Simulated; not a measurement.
# RaSi (CsCl type): response to moved atoms and strain

How does RaSi (CsCl type) push back when it is distorted? Each run changes the relaxed cell in one way. The start comes from a prototype table, not from a measured structure.

Method: DFT PBE, scalar-relativistic, plane waves, PAW.

3 further runs of the same task are left out: 3 that didn't finish.

## (1) The system as given

Symmetry: Pm-3m, No. 221, cubic system. The conventional cell has a = 4.122 Å, b = 4.122 Å, c = 4.122 Å, α = 90.00°, β = 90.00°, γ = 90.00°. Around Ra (site symmetry m-3m) lie 8 Si at 3.57 Å. Si (site symmetry m-3m) has 8 Ra at 3.57 Å as nearest neighbours.

Structure file:

```xyz
2
Lattice="4.1225 0.0000 0.0000 0.0000 4.1225 0.0000 0.0000 0.0000 4.1225" Properties=species:S:1:pos:R:3 pbc="T T T"
Ra    0.0000    0.0000    0.0000
Si    2.0612    2.0612    2.0612
```

This cell comes from an earlier session at PBE: 35.031 Å³/atom at 0.00 GPa, on a 8×8×8 mesh.

The changes: atom 1 (Ra) moved 0.12 Å along y; atom 2 (Si) moved 0.05 Å along z; strain e2 = +0.02, atoms carried along; strain e1 = +0.02, atoms carried along; all atoms moved at random (σ = 0.06 Å), cell strained at random (1 %); all atoms moved at random (σ = 0.15 Å), cell strained at random (1 %).

## (2) Atom 1 (Ra) moved 0.12 Å along y

input.yaml reads:

```yaml
crystal:
  lattice:
    - [4.1224972519, 0.0, 0.0]
    - [0.0, 4.1224972519, 0.0]
    - [0.0, 0.0, 4.1224972519]
  atoms:
    - { symbol: Ra, position: [0.0, 0.02910857, 0.0] }
    - { symbol: Si, position: [0.5, 0.5, 0.5] }
basis:
  ecutwfc: 600
  ecutrho_ratio: 5
kpoints:
  mp_grid: { grid: [8, 8, 8] }
hamiltonian:
  xc: pbe
scf:
  occupations: { method: gaussian, width: 0.05 }
output:
  forces: true
  stress: true
  eigenvalues: true
  write_density: true
  write_potential: true
  elf: true
  volumetric_format: npy
```

The run is started by

```
dft run input.yaml --threads 2 --pin off --max-ram 3072MiB --backend cpu --events-out ev --progress --plain --runs-dir out
```

Output:

```text
Warning: RAYON_NUM_THREADS=2 ignored (pool sized by the plan → 2); use --threads N
Engine: dft, aarch64-unknown-linux-gnu
Pseudopotentials: kind: paw
Pseudopotential: Ra, paw, valence charge 20, recommended cutoff 540 eV (normal), Ra.paw
Pseudopotential: Si, paw, valence charge 4, recommended cutoff 420 eV (normal), Si.paw
Functional definition: PBE
  parameter kappa = 0.804
  parameter beta = 0.06672455060314922
  exchange = pbe_x(kappa = kappa, mu = beta*pi^2/3)
  correlation = pbe_c(beta = beta)
Crystal: 2 atoms, lattice volume = 70.062 Å³
Basis set: ecut = 600 eV, 2325 PW (Γ), exchange–correlation on 80×80×80 points (8 copies of the dense FFT grid, shifted against one another)
Bands: 16, of which v1, the nominal top of the filled ones, is band 12 counted from 1 (11 counted from 0)
Symmetry: 8 space group operations
Space group: P4mm (ITA 99), of the structure as read, at distance tolerance 4.1e-5 Å
k-points: 75 of 512 (time reversal used)
Non-local potential: Ra, projectors of the file, l = 0: 3, l = 1: 3, l = 2: 3, l = 3: 3
Non-local potential: Si, projectors of the file, l = 0: 2, l = 1: 2, l = 2: 2
PAW form: soft (Blöchl's): semilocal exchange-correlation on the pseudo side does not see the compensation charge
PAW one-centre angular grid: Ra, 590 points (default); XC on 64 Gauss nodes
PAW one-centre angular grid: Si, 110 points (default); XC on 64 Gauss nodes
Initial density: superposition of atomic densities (chi_scale 0.1, normalization cell, long waves kept (reshape's long-wave potential 0.00 eV rms))
Initial wavefunctions: pseudopotential atomic-orbital guess
Functional: x = pbe(κ = 0.804, μ = 0.2195149727645171), c = pbe(β = 0.06672455060314922)
SCF iter   1: F=—  HF=-15993.710547 eV  |F-HF|=—  |Δ(HF+E_count)|=         —  Δρ=1.16e-2  dr2=9.69e-2  ethr=3.10e-3  ⟨swp⟩=7.1  Hψ=7703  notcnv=0
preconditioner: auto → Resta (q_TF=auto, 2.282 Å⁻¹)  ε∞=3.4  [insulator: Δε(μ)=0.067 eV  Ē_g=9.900 eV  σ=0.050 eV  W_gap=0.62  n_scr=18 (ndim 8)  ℏωp=15.4 eV  f_vac=0.000  D(μ)=1.65/eV (n_scr^D=6)  ε∞_Penn≈3.4]
SCF iter   2: F=—  HF=-15993.709574 eV  |F-HF|=—  |Δ(HF+E_count)|=   9.73e-4  Δρ=6.71e-3  dr2=3.21e-2  ethr=4.04e-4  ⟨swp⟩=2.0  Hψ=2090  notcnv=0  defer=9
SCF iter   3: F=—  HF=-15993.717439 eV  |F-HF|=—  |Δ(HF+E_count)|=   7.87e-3  Δρ=1.00e-3  dr2=1.33e-3  ethr=1.34e-4  ⟨swp⟩=2.1  Hψ=1721  notcnv=0  defer=9
SCF iter   4: F=—  HF=-15993.717922 eV  |F-HF|=—  |Δ(HF+E_count)|=   4.83e-4  Δρ=1.97e-4  dr2=4.16e-5  ethr=5.53e-6  ⟨swp⟩=2.0  Hψ=1724  notcnv=0  defer=9
SCF iter   5: F=—  HF=-15993.717912 eV  |F-HF|=—  |Δ(HF+E_count)|=   9.76e-6  Δρ=4.42e-5  dr2=9.08e-7  ethr=1.73e-7  ⟨swp⟩=2.9  Hψ=2072  notcnv=0  defer=9
SCF iter   6: F=-15993.717913 eV  HF=-15993.717913 eV  |F-HF|=1.59e-9  |Δ(HF+E_count)|=   8.51e-7  Δρ=1.03e-5  dr2=8.07e-8  ethr=4.17e-10  ⟨swp⟩=12.9  Hψ=10732  notcnv=0
SCF 1 converged in 6 iterations: F = -15993.717913 eV  dr2 = 8.07e-8
SCF converged after 6 iterations
Free energy (F): -15993.717913 eV
Harris-Foulkes:  -15993.717913 eV  (|F-HF|=1.59e-9)
Internal energy: -15993.715787 eV  (E = F + TS)
E sigma→0 (E₀):  -15993.716850 eV
Entropy (-TS):   -0.002126 eV (-1.063 meV/atom)
Fermi energy:    9.007944 eV
--- Per-component energies (eV) ---
  E_band       = -566.525007
  E_kinetic    = 362.276217
  E_local      = -3202.625299  (includes V_loc(G=0)·N_el)
  E_nonlocal   = 511.346996
  E_hartree    = 1213.041309
  E_xc         = -652.321968
  E_vxc        = -239.813837  (∫ρ·V_xc dr)
  E_paw        = -11940.451148  (= ΣΔE_a)
  E_vpaw       = -423.797551  (= ΣTr[D̂ρ^β])
  E_aug_tail   = 0.000231  (compensation charges beyond the density's cutoff)
  E_ewald      = -2284.982124
  E_smearing   = -0.002126  (= −TS)
  E_closure    = 0.000000  (closes the sum)
  Σ components = -15993.717913   (vs F -15993.717913, Δ=0.00e0)
--- Forces (eV/Å), atoms counted from 1 ---
  atom   1  Ra     0.00000000    -0.23747592     0.00000000
  atom   2  Si    -0.00000000     0.23739283     0.00000000
  max |Σ_I F_I| component: 8.31e-5 eV/Å
--- Stress (GPa, compression-positive) ---
        0.099915      -0.000000       0.000000
       -0.000000       0.062988       0.000000
        0.000000       0.000000       0.099915
  P = ⅓ Tr σ = 0.0876 GPa (0.876 kbar)
--- Band table (eV; the first three rows and the last of 75) ---
  k-point 0: bands = ["-54.6589", "-54.6589", "-54.6512", "-54.6512", "-54.6510", "-20.7087", "-2.2173", "-2.2159", "-2.2159", "1.4382", "9.5673", "9.7250", "10.1651", "10.1651", "10.3593", "12.5626"]
  k-point 1: bands = ["-54.6589", "-54.6589", "-54.6512", "-54.6512", "-54.6511", "-20.7031", "-2.4063", "-2.2006", "-2.2002", "1.6607", "8.9380", "9.6687", "10.0334", "10.2145", "10.6348", "13.3211"]
  k-point 2: bands = ["-54.6589", "-54.6587", "-54.6512", "-54.6512", "-54.6511", "-20.6895", "-2.8009", "-2.1622", "-2.1618", "2.1834", "7.6828", "9.6719", "9.7243", "10.2268", "11.7921", "14.3425"]
  k-point 74: bands = ["-54.6583", "-54.6583", "-54.6513", "-54.6513", "-54.6512", "-20.5970", "-2.8003", "-2.8003", "-2.7974", "3.2305", "6.8147", "6.8147", "6.8193", "14.7472", "14.7472", "14.7883"]
```

Wall time 9.2 s (2 threads of an Arm CPU, shared host); peak memory 0.49 GiB.

This gives: volume 35.031 Å³/atom, pressure 0.09 GPa, a metal on this mesh.

Forces on the atoms, as numbers:

```
atom  x (eV/Å)  y (eV/Å)  z (eV/Å)
 Ra1     0.000    -0.237     0.000
 Si2     0.000     0.237     0.000
```

Density in a lattice plane of the grid's cell (edges 4.12 and 4.12 Å, at 0.029 of the third edge), which holds Ra.

Values in e/Å³, 12 rows by 12 columns:
```
 9.17  7.75  2.18  0.66  0.17  0.06  0.04  0.06  0.17  0.66  2.18  7.75
 3.56  2.18  1.04  0.38  0.12  0.06  0.05  0.06  0.12  0.38  1.04  2.18
 0.99  0.66  0.38  0.17  0.08  0.06  0.05  0.06  0.08  0.17  0.38  0.66
 0.31  0.17  0.12  0.08  0.07  0.06  0.06  0.06  0.07  0.08  0.12  0.17
 0.08  0.06  0.06  0.06  0.06  0.07  0.07  0.07  0.06  0.06  0.06  0.06
 0.03  0.04  0.05  0.05  0.06  0.07  0.08  0.07  0.06  0.05  0.05  0.04
 0.08  0.06  0.06  0.06  0.06  0.07  0.07  0.07  0.06  0.06  0.06  0.06
 0.31  0.17  0.12  0.08  0.07  0.06  0.06  0.06  0.07  0.08  0.12  0.17
 0.99  0.66  0.38  0.17  0.08  0.06  0.05  0.06  0.08  0.17  0.38  0.66
 3.56  2.18  1.04  0.38  0.12  0.06  0.05  0.06  0.12  0.38  1.04  2.18
 9.17  7.75  2.18  0.66  0.17  0.06  0.04  0.06  0.17  0.66  2.18  7.75
30.00  9.17  3.56  0.99  0.31  0.08  0.03  0.08  0.31  0.99  3.56  9.17
```
Columns run along the first of these edges and rows up along the second, over one cell in 12 and 12 even steps from the bottom left corner. Atoms in the plane (fractional): Ra at (0.00, 0.00).

ELF in the same plane.

Values, 12 rows by 12 columns:
```
0.05 0.24 0.63 0.69 0.38 0.07 0.03 0.07 0.38 0.69 0.63 0.24
0.54 0.63 0.70 0.58 0.21 0.07 0.06 0.07 0.21 0.58 0.70 0.63
0.71 0.69 0.58 0.31 0.11 0.11 0.15 0.11 0.11 0.31 0.58 0.69
0.46 0.38 0.21 0.11 0.12 0.22 0.28 0.22 0.12 0.11 0.21 0.38
0.08 0.07 0.07 0.11 0.22 0.34 0.38 0.34 0.22 0.11 0.07 0.07
0.03 0.03 0.06 0.15 0.28 0.38 0.42 0.38 0.28 0.15 0.06 0.03
0.08 0.07 0.07 0.11 0.22 0.34 0.38 0.34 0.22 0.11 0.07 0.07
0.46 0.38 0.21 0.11 0.12 0.22 0.28 0.22 0.12 0.11 0.21 0.38
0.71 0.69 0.58 0.31 0.11 0.11 0.15 0.11 0.11 0.31 0.58 0.69
0.54 0.63 0.70 0.58 0.21 0.07 0.06 0.07 0.21 0.58 0.70 0.63
0.05 0.24 0.63 0.69 0.38 0.07 0.03 0.07 0.38 0.69 0.63 0.24
0.00 0.05 0.54 0.71 0.46 0.08 0.03 0.08 0.46 0.71 0.54 0.05
```
Columns run along the first of these edges and rows up along the second, over one cell in 12 and 12 even steps from the bottom left corner. Atoms in the plane (fractional): Ra at (0.00, 0.00).

Both are smooth fields of the valence electrons: close to the nuclei they are not physical.

The highest ELF values outside the cores: 0.83 in the shell around Si, 1.1 Å from Si.

ELF in the plane through atom 1 (Ra) and two of its nearest Si neighbours, 7.2 Å on a side, that atom in the middle and its first bond to the right.

Values, 10 rows by 13 columns:
```
0.48 0.22 0.79 0.61 0.49 0.79 0.63 0.13 0.68 0.27 0.01 0.60 0.43
0.45 0.23 0.80 0.65 0.50 0.79 0.64 0.11 0.60 0.65 0.49 0.70 0.29
0.11 0.25 0.59 0.76 0.73 0.51 0.19 0.06 0.05 0.25 0.33 0.15 0.14
0.65 0.62 0.41 0.22 0.12 0.42 0.60 0.49 0.08 0.11 0.43 0.70 0.78
0.62 0.80 0.69 0.13 0.55 0.58 0.11 0.61 0.53 0.19 0.77 0.66 0.49
0.55 0.68 0.74 0.15 0.55 0.58 0.09 0.58 0.53 0.18 0.79 0.67 0.48
0.82 0.76 0.47 0.10 0.09 0.50 0.62 0.45 0.11 0.22 0.58 0.77 0.76
0.21 0.15 0.31 0.24 0.05 0.05 0.17 0.41 0.61 0.61 0.42 0.25 0.12
0.31 0.70 0.49 0.65 0.57 0.12 0.67 0.80 0.65 0.80 0.71 0.15 0.48
0.47 0.60 0.01 0.28 0.66 0.15 0.73 0.66 0.55 0.63 0.77 0.17 0.51
```
Atoms in the plane (Å from the middle): Si (1.2, -3.4), Si (3.5, 0.0), Ra (-2.3, -3.4), Si (-1.4, 3.2), Ra (0.0, 0.0), Ra (2.3, 3.4).

## (3) Atom 2 (Si) moved 0.05 Å along z

input.yaml reads:

```yaml
crystal:
  lattice:
    - [4.1224972519, 0.0, 0.0]
    - [0.0, 4.1224972519, 0.0]
    - [0.0, 0.0, 4.1224972519]
  atoms:
    - { symbol: Ra, position: [0.0, 0.0, 0.0] }
    - { symbol: Si, position: [0.5, 0.5, 0.5121285709] }
basis:
  ecutwfc: 600
  ecutrho_ratio: 5
kpoints:
  mp_grid: { grid: [8, 8, 8] }
hamiltonian:
  xc: pbe
scf:
  occupations: { method: gaussian, width: 0.05 }
output:
  forces: true
  stress: true
  eigenvalues: true
```

The run is started by

```
dft run input.yaml --threads 2 --pin off --max-ram 3072MiB --backend cpu --events-out ev --progress --plain --runs-dir out
```

Output, shortened:

```text
Warning: RAYON_NUM_THREADS=2 ignored (pool sized by the plan → 2); use --threads N
[...]
[... 4 set-up lines as earlier in the session ...]
[...]
Crystal: 2 atoms, lattice volume = 70.062 Å³
Basis set: ecut = 600 eV, 2325 PW (Γ), exchange–correlation on 80×80×80 points (8 copies of the dense FFT grid, shifted against one another)
Bands: 16, of which v1, the nominal top of the filled ones, is band 12 counted from 1 (11 counted from 0)
[... 2 set-up lines as earlier in the session ...]
k-points: 75 of 512 (time reversal used)
[...]
SCF iter   1: F=—  HF=-15993.720681 eV  |F-HF|=—  |Δ(HF+E_count)|=         —  Δρ=1.14e-2  dr2=9.21e-2  ethr=3.10e-3  ⟨swp⟩=7.0  Hψ=7618  notcnv=0
[...]
SCF iter   6: F=-15993.729692 eV  HF=-15993.729692 eV  |F-HF|=1.66e-8  |Δ(HF+E_count)|=   7.87e-7  Δρ=9.07e-6  dr2=5.51e-8  ethr=4.17e-10  ⟨swp⟩=8.9  Hψ=7152  notcnv=0
[...]
SCF converged after 6 iterations
Free energy (F): -15993.729692 eV
[...]
E sigma→0 (E₀):  -15993.728648 eV
Entropy (-TS):   -0.002088 eV (-1.044 meV/atom)
Fermi energy:    9.012729 eV
[...]
--- Forces (eV/Å), atoms counted from 1 ---
  atom   1  Ra    -0.00000000     0.00000000     0.09911968
  atom   2  Si     0.00000000     0.00000000    -0.09906946
[...]
--- Stress (GPa, compression-positive) ---
        0.017342       0.000000      -0.000000
        0.000000       0.017342       0.000000
       -0.000000       0.000000       0.011900
  P = ⅓ Tr σ = 0.0155 GPa (0.155 kbar)
--- Band table (eV; the first three rows and the last of 75) ---
  k-point 0: bands = ["-54.6614", "-54.6614", "-54.6536", "-54.6536", "-54.6536", "-20.7103", "-2.2158", "-2.2155", "-2.2155", "1.4374", "9.6945", "9.7307", "10.1710", "10.1710", "10.2135", "12.5695"]
[...]
```

Wall time 6.6 s (2 threads of an Arm CPU, shared host); peak memory 0.49 GiB.

Read off: volume 35.031 Å³/atom, pressure 0.02 GPa, no gap.

Forces on the atoms, as numbers:

```
atom  x (eV/Å)  y (eV/Å)  z (eV/Å)
 Ra1     0.000     0.000     0.099
 Si2     0.000     0.000    -0.099
```

[end of part 1 of 2]
